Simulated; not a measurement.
# C2H4BClSi: geometry optimisation from a Python script

What geometry does C2H4BClSi take? Aim: a geometry optimisation, for C2H4BClSi, run from a script. SMILES: BC1=C(Cl)[SiH2]1.

Program: an electronic-structure code, driven from Python. Level of theory: B3LYP/cc-pVDZ. These are calculated values, not measurements.

### Step 1. The structure

Bond lengths: B1–C2 1.508 Å, C2–C3 1.445 Å, C3–Cl4 1.790 Å, C2–Si5 1.719 Å, C3–Si5 1.711 Å, B1–H6 1.226 Å, B1–H7 1.205 Å, Si5–H8 1.427 Å, Si5–H9 1.513 Å. Angles (14 of 15 angles, heavy atoms first): B1–C2–C3 147.1°, B1–C2–Si5 148.0°, C3–C2–Si5 64.8°, C2–C3–Cl4 147.6°, C2–C3–Si5 65.4°, Cl4–C3–Si5 146.5°, C2–Si5–C3 49.8°, C2–B1–H6 122.1°, C2–B1–H7 122.5°, C2–Si5–H8 114.6°, C2–Si5–H9 114.3°, C3–Si5–H8 112.9°, C3–Si5–H9 115.7°, H6–B1–H7 115.3°.

The script holds or builds the structure itself.

### Step 2. The code

c2h4bclsi.py

```python
'''Minimum-energy structure of C2H4BClSi.'''

import itertools
import warnings

import dft as az
from ase.data import atomic_numbers, covalent_radii
import numpy as np

warnings.simplefilter('ignore', az.DeckWarning)

mol = (
    az.Crystal.molecule()
    .atom('B', (-0.2618, 1.7357, -0.2824))
    .atom('C', (-0.0289, 0.256, -0.1125))
    .atom('C', (0.4732, -0.9683, -0.6932))
    .atom('Cl', (1.343, -1.7535, -2.0468))
    .atom('Si', (-0.128, -1.1291, 0.9004))
    .atom('H', (-0.8223, 2.4093, 0.5745))
    .atom('H', (0.0128, 2.3213, -1.2987))
    .atom('H', (-1.4167, -1.7405, 0.9481))
    .atom('H', (0.9172, -1.1773, 1.9936))
)

job = (
    mol.calculation()
    .basis(gaussian='cc-pVDZ')
    .functional('b3lyp')
)
symbols = [site.symbol for site in mol.cartesian_sites]
start = np.array([site.position_ang for site in mol.cartesian_sites], dtype=float)
def progress(event):
    if event['event'] == 'relax_step':
        row = event['data']
        print(f'step {row["step"]:3d}  E = {row["lagrangian_ev"]:.6f} eV  largest force component {row["allowed_force_max_ev_ang"]:.4f} eV/A')


data = job.relax(force_tolerance=0.005).session().plan().execute(on_event=progress).report
end = np.array(data['positions_ang'])

print('reference energy %16.6f eV' % data['reference_energy_ev'])
print('total energy     %16.6f eV' % data['free_energy_ev'])
print('occupied orbitals outside the frozen core (up, down):', data['n_occupied'], ' frozen:', data['n_frozen'], ' virtual:', data['n_virtual'])

# pairs closer than 1.2 times the sum of covalent radii, before or after
radius = [covalent_radii[atomic_numbers[s]] for s in symbols]
span = lambda where, i, j: np.linalg.norm(where[i] - where[j])
bonded = [(i, j) for i, j in itertools.combinations(range(len(symbols)), 2) if min(span(start, i, j), span(end, i, j)) < 1.2 * (radius[i] + radius[j])]
print('pair        before    after (A)')
for i, j in bonded:
    print(f'{symbols[i]}{i}-{symbols[j]}{j}'.ljust(10), f'{span(start, i, j):8.4f} {span(end, i, j):8.4f}')
```

### Step 3. The input behind the calls

The engine receives this input:

```yaml
crystal:
  periodic: [false, false, false]
  atoms:
    - { symbol: B, position_ang: [-0.2618, 1.7357, -0.2824] }
    - { symbol: C, position_ang: [-0.0289, 0.256, -0.1125] }
    - { symbol: C, position_ang: [0.4732, -0.9683, -0.6932] }
    - { symbol: Cl, position_ang: [1.343, -1.7535, -2.0468] }
    - { symbol: Si, position_ang: [-0.128, -1.1291, 0.9004] }
    - { symbol: H, position_ang: [-0.8223, 2.4093, 0.5745] }
    - { symbol: H, position_ang: [0.0128, 2.3213, -1.2987] }
    - { symbol: H, position_ang: [-1.4167, -1.7405, 0.9481] }
    - { symbol: H, position_ang: [0.9172, -1.1773, 1.9936] }
basis:
  gaussian:
    orbitals: cc-pVDZ
hamiltonian:
  xc: b3lyp
relax:
  f_tol: 0.005
```

### Step 4. Running it

Started as:

```sh
$ python c2h4bclsi.py
```

What it wrote:

```text
step   1  E = -23213.086861 eV  largest force component 4.6791 eV/A
step   2  E = -23213.907339 eV  largest force component 2.4876 eV/A
step   3  E = -23214.150349 eV  largest force component 1.2948 eV/A
step   4  E = -23214.193258 eV  largest force component 0.4372 eV/A
step   5  E = -23214.220328 eV  largest force component 0.2713 eV/A
step   6  E = -23214.226784 eV  largest force component 0.1099 eV/A
step   7  E = -23214.232284 eV  largest force component 0.1547 eV/A
step   8  E = -23214.233712 eV  largest force component 0.0954 eV/A
step   9  E = -23214.236037 eV  largest force component 0.0878 eV/A
step  10  E = -23214.244635 eV  largest force component 0.2356 eV/A
step  11  E = -23214.235344 eV  largest force component 0.7920 eV/A
step  12  E = -23214.256509 eV  largest force component 0.1998 eV/A
step  13  E = -23214.270335 eV  largest force component 0.1287 eV/A
step  14  E = -23214.272499 eV  largest force component 0.5993 eV/A
step  15  E = -23214.314898 eV  largest force component 0.2261 eV/A
step  16  E = -23214.347221 eV  largest force component 0.1602 eV/A
step  17  E = -23214.372336 eV  largest force component 0.1876 eV/A
step  18  E = -23214.371862 eV  largest force component 0.5462 eV/A
step  19  E = -23214.387558 eV  largest force component 0.1556 eV/A
step  20  E = -23214.401672 eV  largest force component 0.1148 eV/A
step  21  E = -23214.410023 eV  largest force component 0.3434 eV/A
step  22  E = -23214.425881 eV  largest force component 0.2857 eV/A
step  23  E = -23214.433333 eV  largest force component 0.2542 eV/A
step  24  E = -23214.439432 eV  largest force component 0.3054 eV/A
step  25  E = -23214.450788 eV  largest force component 0.2401 eV/A
step  26  E = -23214.459123 eV  largest force component 0.1715 eV/A
step  27  E = -23214.462871 eV  largest force component 0.4689 eV/A
step  28  E = -23214.472667 eV  largest force component 0.2380 eV/A
step  29  E = -23214.478411 eV  largest force component 0.0855 eV/A
step  30  E = -23214.479168 eV  largest force component 0.1456 eV/A
step  31  E = -23214.480352 eV  largest force component 0.0269 eV/A
step  32  E = -23214.480392 eV  largest force component 0.0076 eV/A
step  33  E = -23214.480416 eV  largest force component 0.0065 eV/A
step  34  E = -23214.480417 eV  largest force component 0.0003 eV/A
reference energy    -23214.480693 eV
total energy        -23214.480693 eV
occupied orbitals outside the frozen core (up, down): [26, 26]  frozen: 0  virtual: [72, 72]
pair        before    after (A)
B0-C1        1.5075   1.4756
B0-H5        1.2256   1.2058
B0-H6        1.2047   1.2058
C1-C2        1.4451   1.3186
C1-Si4       1.7188   1.9703
C2-Cl3       1.7903   1.7307
C2-Si4       1.7108   1.8237
Si4-H7       1.4272   1.4854
Si4-H8       1.5132   1.4854
```

Run time: 3.1 min. Hardware: 1 thread of Arm Neoverse V1, shared host; peak memory 0.29 GiB.

### Step 5. Size and end state of the run

From the engine's report, whether the script printed it or not:

```tsv
item	value
SCF cycles in all	261
orbitals	98
total energy (eV)	-23214.48069
```

### Step 6. Path of the relaxation

The steps of the relaxation:

```
step  E - E(step 1) (eV)  largest force component (eV/Å)
   1              0.0000                          4.6791
   2             -0.8205                          2.4876
   3             -1.0635                          1.2948
   4             -1.1064                          0.4372
   5             -1.1335                          0.2713
   6             -1.1399                          0.1099
   7             -1.1454                          0.1547
   8             -1.1469                          0.0954
   9             -1.1492                          0.0878
  10             -1.1578                          0.2356
  11             -1.1485                          0.7920
  12             -1.1696                          0.1998
  13             -1.1835                          0.1287
  14             -1.1856                          0.5993
  15             -1.2280                          0.2261
  16             -1.2604                          0.1602
  17             -1.2855                          0.1876
  18             -1.2850                          0.5462
  19             -1.3007                          0.1556
  20             -1.3148                          0.1148
  21             -1.3232                          0.3434
  22             -1.3390                          0.2858
  23             -1.3465                          0.2542
  24             -1.3526                          0.3054
  25             -1.3639                          0.2401
  26             -1.3723                          0.1715
  27             -1.3760                          0.4689
  28             -1.3858                          0.2380
  29             -1.3916                          0.0855
  30             -1.3923                          0.1456
  31             -1.3935                          0.0269
  32             -1.3935                          0.0076
  33             -1.3936                          0.0065
  34             -1.3936                          0.0003
```

Step 1 is the start. Steps 11, 18 were tried and not accepted.

Before: Bond lengths: B1–C2 1.508 Å, C2–C3 1.445 Å, C3–Cl4 1.790 Å, C2–Si5 1.719 Å, C3–Si5 1.711 Å, B1–H6 1.226 Å, B1–H7 1.205 Å, Si5–H8 1.427 Å, Si5–H9 1.513 Å. Angles (14 of 15 angles, heavy atoms first): B1–C2–C3 147.1°, B1–C2–Si5 148.0°, C3–C2–Si5 64.8°, C2–C3–Cl4 147.6°, C2–C3–Si5 65.4°, Cl4–C3–Si5 146.5°, C2–Si5–C3 49.8°, C2–B1–H6 122.1°, C2–B1–H7 122.5°, C2–Si5–H8 114.6°, C2–Si5–H9 114.3°, C3–Si5–H8 112.9°, C3–Si5–H9 115.7°, H6–B1–H7 115.3°.

After: Bond lengths: B1–C2 1.476 Å, C2–C3 1.319 Å, C3–Cl4 1.731 Å, C2–Si5 1.970 Å, C3–Si5 1.824 Å, B1–H6 1.206 Å, B1–H7 1.206 Å, Si5–H8 1.485 Å, Si5–H9 1.485 Å. Angles (14 of 15 angles, heavy atoms first): B1–C2–C3 159.8°, B1–C2–Si5 96.0°, C3–C2–Si5 63.8°, C2–C3–Cl4 134.4°, C2–C3–Si5 75.8°, Cl4–C3–Si5 149.8°, C2–Si5–C3 40.4°, C2–B1–H6 119.4°, C2–B1–H7 119.4°, C2–Si5–H8 119.2°, C2–Si5–H9 119.2°, C3–Si5–H8 120.5°, C3–Si5–H9 120.5°, H6–B1–H7 121.2°.

### Step 7. What came out

| quantity | value |
| --- | --- |
| total energy | -23214.4807 eV |
| dipole moment | 1.97 D |
| moves of the relaxation | 31 |
| energy gained | 1.394 eV |
| last largest force component | 0.0003 eV/Å |

The relaxation took 31 moves; the largest shift is 1.758 Å, of atom 7 (H). So large a move can change the bonding: the results belong to the relaxed structure. What to keep in mind:
- The end point is the stationary point reached from this start; no frequency run checks that it is a minimum, and the basis set is modest.
- b3lyp holds the VWN-RPA fit, as in Gaussian; the form of ORCA and Turbomole is b3lyp5.
